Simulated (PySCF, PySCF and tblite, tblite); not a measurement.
# C₅H₁₁NSe: a path driven as rotation about a bond, and NMR exchange, part 2 of 2

PySCF and tblite. Atoms count from 0. Earlier steps stand in the parts before.

## 10. Shieldings, end: revPBE/pcSseg-1

The job: settings as JSON, then the geometry in Å.

```
{"job": {"kind": "nmr", "xc": "revPBE", "basis": "pcSseg-1", "pop": false}, "charge": 0, "multiplicity": 1}
C      0.891841    -0.445421     1.504041
C      0.717395     0.303391     0.182304
C      1.483082    -0.368694    -0.957904
N     -0.690986     0.446607    -0.151050
C     -1.491920    -0.730271    -0.383336
C     -1.260105     1.636068    -0.247169
Se    -2.967678     1.953956    -0.645941
H      0.582912    -1.483740     1.417093
H      0.301936     0.028366     2.285269
H      1.937437    -0.425013     1.798905
H      1.110883     1.318411     0.308272
H      1.188376    -1.407876    -1.077320
H      1.299854     0.154094    -1.893732
H      2.548708    -0.338709    -0.747833
H     -0.894646    -1.627950    -0.266997
H     -2.327187    -0.753852     0.320212
H     -1.912081    -0.698762    -1.391189
H     -0.605147     2.482209    -0.061146
```

The program printed:

```text
coarse grid: 65544 points
cycle   1  E = -2652.8038131519  dE = -4.288e-01  |g| = 9.007e-01  |ddm| = 3.812e+00
cycle   2  E = -2652.6641874372  dE =  1.396e-01  |g| = 9.518e-01  |ddm| = 1.600e+00
cycle   3  E = -2652.7771968013  dE = -1.130e-01  |g| = 6.791e-01  |ddm| = 1.614e+00
cycle   4  E = -2652.8898783512  dE = -1.127e-01  |g| = 1.764e-01  |ddm| = 8.720e-01
cycle   5  E = -2652.8972416199  dE = -7.363e-03  |g| = 5.978e-02  |ddm| = 2.536e-01
cycle   6  E = -2652.8982566916  dE = -1.015e-03  |g| = 1.878e-02  |ddm| = 8.888e-02
cycle   7  E = -2652.8983211167  dE = -6.443e-05  |g| = 8.637e-03  |ddm| = 2.001e-02
cycle   8  E = -2652.8983445413  dE = -2.342e-05  |g| = 1.892e-03  |ddm| = 1.197e-02
cycle   9  E = -2652.8983452850  dE = -7.437e-07  |g| = 3.383e-04  |ddm| = 2.551e-03
final grid: 139200 points
cycle  10  E = -2652.8983183148  dE = -8.923e-08  |g| = 6.890e-04  |ddm| = 4.095e-03
cycle  11  E = -2652.8983173356  dE =  9.792e-07  |g| = 1.931e-03  |ddm| = 3.163e-03
cycle  12  E = -2652.8983184128  dE = -1.077e-06  |g| = 3.815e-04  |ddm| = 2.573e-03
cycle  13  E = -2652.8983184472  dE = -3.437e-08  |g| = 3.900e-05  |ddm| = 3.377e-04
cycle  14  E = -2652.8983184474  dE = -2.610e-10  |g| = 1.954e-05  |ddm| = 4.286e-05
converged SCF energy = -2652.8983184474

GIAO shielding tensors (ppm)
atom      isotropic    diamagn.    paramagn.     s11        s22        s33       span
  0 C      160.009     248.023     -88.014    142.955    153.727    183.346     40.391
  1 C      117.745     245.537    -127.792     98.746     99.588    154.900     56.154
  2 C      160.007     248.031     -88.025    142.974    153.700    183.346     40.372
  3 N       66.691     330.647    -263.957    -86.715    124.570    162.217    248.931
  4 C      147.929     247.038     -99.108    128.923    150.547    164.318     35.394
  5 C      -10.891     251.910    -262.801   -156.950     23.537    100.739    257.689
  6 Se     857.265    2999.819   -2142.554   -192.687    834.401   1930.081   2122.768
  7 H       30.359      31.550      -1.191     26.674     30.124     34.278      7.605
  8 H       30.508      30.888      -0.381     26.604     28.637     36.282      9.678
  9 H       30.605      30.056       0.549     26.710     27.905     37.201     10.491
 10 H       27.827      33.513      -5.686     25.414     27.325     30.743      5.328
 11 H       30.361      31.550      -1.189     26.688     30.104     34.291      7.603
 12 H       30.510      30.899      -0.389     26.611     28.643     36.275      9.664
 13 H       30.600      30.055       0.546     26.707     27.894     37.199     10.492
 14 H       28.774      32.377      -3.603     24.360     30.218     31.744      7.384
 15 H       28.326      29.735      -1.408     23.602     27.139     34.238     10.636
 16 H       28.343      29.736      -1.394     23.645     27.103     34.280     10.635
 17 H       21.902      31.137      -9.235     17.365     17.475     30.866     13.501
```

It took 46 s on 1 thread of Arm Neoverse V1, shared host; peak memory 0.75 GiB.

Key values: HOMO -4.25 eV, LUMO -1.48 eV; dipole 5.36 D.

## 11. Barriers, rates and exchange

The job: settings as JSON, then the geometry in Å.

```
{"job": {"smiles": "CC(C)N(C)C=[Se]", "charge": 0, "mult": 1, "motion": "rotation", "what": "amide", "atoms": [5, 3], "drives": [{"terms": [["t", [6, 5, 3, 1], 0.25], ["t", [6, 5, 3, 4], 0.25], ["t", [17, 5, 3, 1], 0.25], ["t", [17, 5, 3, 4], 0.25]], "by": 180, "n": 12}], "flip": [5, 3], "study": "path", "level": {"kind": "nmr", "xc": "revPBE", "basis": "pcSseg-1"}, "fields": [60, 300, 500], "first": 5, "seed": 66, "kind": "path"}, "charge": 0, "multiplicity": 1}
C      1.105588    -0.519069     1.292684
C      0.681419     0.295473     0.075972
C      1.250708    -0.280277    -1.219452
N     -0.767844     0.413082    -0.017138
C     -1.558681    -0.778171     0.173303
C     -1.344984     1.564262    -0.320452
Se    -0.565824     3.135293    -0.639977
H      0.855426    -1.571130     1.178766
H      0.633921    -0.134691     2.194137
H      2.182429    -0.438719     1.413186
H      1.056814     1.318076     0.191711
H      0.929846    -1.308838    -1.371036
H      0.926004     0.319734    -2.066411
H      2.335878    -0.261792    -1.181073
H     -1.574631    -1.068445     1.226316
H     -2.581687    -0.602106    -0.153467
H     -1.143748    -1.600365    -0.410630
H     -2.429394     1.524002    -0.378095
```

The program printed:

```text
stationary points (kcal/mol above the start)
  n  kind          group   xTB      DFT    lowest mode
  0  minimum      C1       0.00     0.00      33.1
  1  saddle       C1      24.62    28.14    -361.1
  2  minimum      Cs       0.03    -0.04      48.6

GFN2-xTB energies: T/K, barrier G, reaction G (kcal/mol), k forward, k back (1/s)
 150.00    23.49    -0.13   1.88e-22   2.39e-22
 200.00    23.58    -0.15   7.22e-14   9.93e-14
 250.00    23.67    -0.16   1.05e-08   1.53e-08
 298.15    23.78    -0.16   2.31e-05   3.52e-05
 350.00    23.90    -0.16    0.00874     0.0138
 400.00    24.02    -0.16      0.629       1.03
 500.00    24.28    -0.14        255        443

revPBE/pcSseg-1 + D3(BJ) energies: T/K, barrier G, reaction G (kcal/mol), k forward, k back (1/s)
 150.00    27.00    -0.21   1.42e-27   1.42e-27
 200.00    27.09    -0.22   1.04e-17   1.19e-17
 250.00    27.19    -0.23   8.86e-12   1.12e-11
 298.15    27.29    -0.23   6.12e-08   8.24e-08
 350.00    27.41    -0.23   5.57e-05   7.95e-05
 400.00    27.53    -0.23    0.00754     0.0113
 500.00    27.79    -0.21       7.41         12
```

Barriers by level (kcal/mol; entropies in cal/(mol K)). Zero-point and thermal terms come from xTB in every row. ΔG‡ leaves symmetry out; the rate counts one path; effective ΔG‡, where given, is the barrier that would give that rate by Eyring's equation alone:

```tsv
level	ΔE‡	with zero-point	ΔH‡	ΔS‡	ΔG‡ (298 K)	ΔE of reaction	k at 298 K (1/s)	effective ΔG‡
GFN2-xTB	24.62	23.33	22.99	-2.6	23.78	0.03	2.3e-05	23.78
revPBE/pcSseg-1 + D3(BJ)	28.14	26.84	26.51	-2.6	27.29	-0.04	6.1e-08	27.29
```

Sites that the driver pairs across this motion, and where their lines would merge (no couplings; faster rotations or exchange between molecules can average them sooner):

```tsv
nucleus	sites: shielding (ppm)	proton frequency (MHz)	spread (Hz)	coalescence (K)	lines at 298 K
⁷⁷Se	Se6: 959; Se6 (end): 857	500	9780	679	–
¹³C	C1: 132.6; C1 (end): 117.7	500	1864	629	–
¹H	H10: 25.53; H10 (end): 27.83	500	1147	615	–
¹³C	C4: 142.5; C4 (end): 147.9	500	689	602	–
¹³C	C0: 161.3; C2: 164.4; C0, C2 (end): 160.0	500	558	610	3
¹⁵N	N3: 70.7; N3 (end): 66.7	500	205	572	–
¹³C	C5: -11.6; C5 (end): -10.9	500	89	553	–
¹H	H17: 22.05; H17 (end): 21.90	500	73	549	–
```

Rows that set an atom against itself at the end compare its shielding in the two forms.

## 12. What came out

The summary covers parts 1 to 2.

```
                          quantity                               value
barrier (revPBE/pcSseg-1 + D3(BJ))  ΔE‡ 28.1, ΔG‡(298 K) 27.3 kcal/mol
                barrier (GFN2-xTB)                   ΔE‡ 24.6 kcal/mol
                     rate at 298 K                         6.1e-08 s⁻¹
                   end of the path         0.0 kcal/mol from the start
             coalescence of ¹³C C0                    610 K at 500 MHz
```

What this shows: The barrier is 28.1 kcal/mol at the DFT level (xTB: 24.6); with thermal terms and the count of paths the DFT value gives a rate of 6.1e-08 s⁻¹ at 298 K. An error of 1.4 kcal/mol changes that rate tenfold. The ¹³C lines of C0 and its partners, 558 Hz apart at 500 MHz, merge at 610 K, so by this path alone the exchange at 298 K is slow for them; other paths were not followed. It was not proven that each saddle links the two ends.
